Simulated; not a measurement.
# Hf3Te2: the cost of one run

Computed with an electronic-structure code (DFT PBE, scalar-relativistic, plane waves, PAW, unless a step's input says otherwise).

## (1) The starting structure

It takes space group P6/mmm (No. 191, hexagonal). Conventional cell: a = 3.966 Å, b = 3.966 Å, c = 9.939 Å, α = 90.00°, β = 90.00°, γ = 120.00°. Hf (site symmetry -6m2) is surrounded by 3 Hf at 2.29 Å and 6 Te at 2.66 Å. Hf (site symmetry 6/mmm) is surrounded by 2 Te at 3.61 Å and 6 Hf at 3.97 Å. Te (site symmetry 6mm) is surrounded by 7 Hf at 2.66 to 3.61 Å and 1 Te at 2.71 Å.

Coordinates:

```
CELL_PARAMETERS angstrom
3.96644 0.00000 0.00000
-1.98322 3.43504 0.00000
0.00000 0.00000 9.93894
ATOMIC_POSITIONS crystal
Hf 0.33333 0.66667 0.00000
Hf 0.66667 0.33333 0.00000
Hf 0.00000 0.00000 0.50000
Te 0.00000 0.00000 0.13654
Te 0.00000 0.00000 0.86346
```

The cell is invented: random cell by space group and Wyckoff sites (P6/mmm, No. 191). The dimensions are guesses.

## (2) Probe: one point on a coarse mesh

Contents of input.yaml:

```yaml
crystal:
  lattice:
    - [3.96644171, 0.0, 0.0]
    - [-1.98322085, 3.43503928, 0.0]
    - [0.0, 0.0, 9.93893849]
  atoms:
    - { symbol: Hf, position: [0.33333333, 0.66666667, 0.0] }
    - { symbol: Hf, position: [0.66666667, 0.33333333, 0.0] }
    - { symbol: Hf, position: [0.0, 0.0, 0.5] }
    - { symbol: Te, position: [0.0, 0.0, 0.13653634] }
    - { symbol: Te, position: [0.0, 0.0, 0.86346366] }
basis:
  ecutwfc: 420
kpoints:
  mp_grid: { grid: [6, 6, 2] }
hamiltonian:
  xc: pbe
scf:
  occupations: { method: gaussian, width: 0.1 }
  lower_state_search: "off"
output:
  forces: true
  stress: true
  eigenvalues: true
```

Run with:

```bash
$ dft run input.yaml --threads 1 --pin off --max-ram 2560MiB --backend cpu --events-out ev --progress --plain --runs-dir out
```

**Question.** How long does this run take on 1 thread of Arm Neoverse V1, shared host, and how much memory does it need?

About 8.7 s, with a peak of 0.43 GiB.
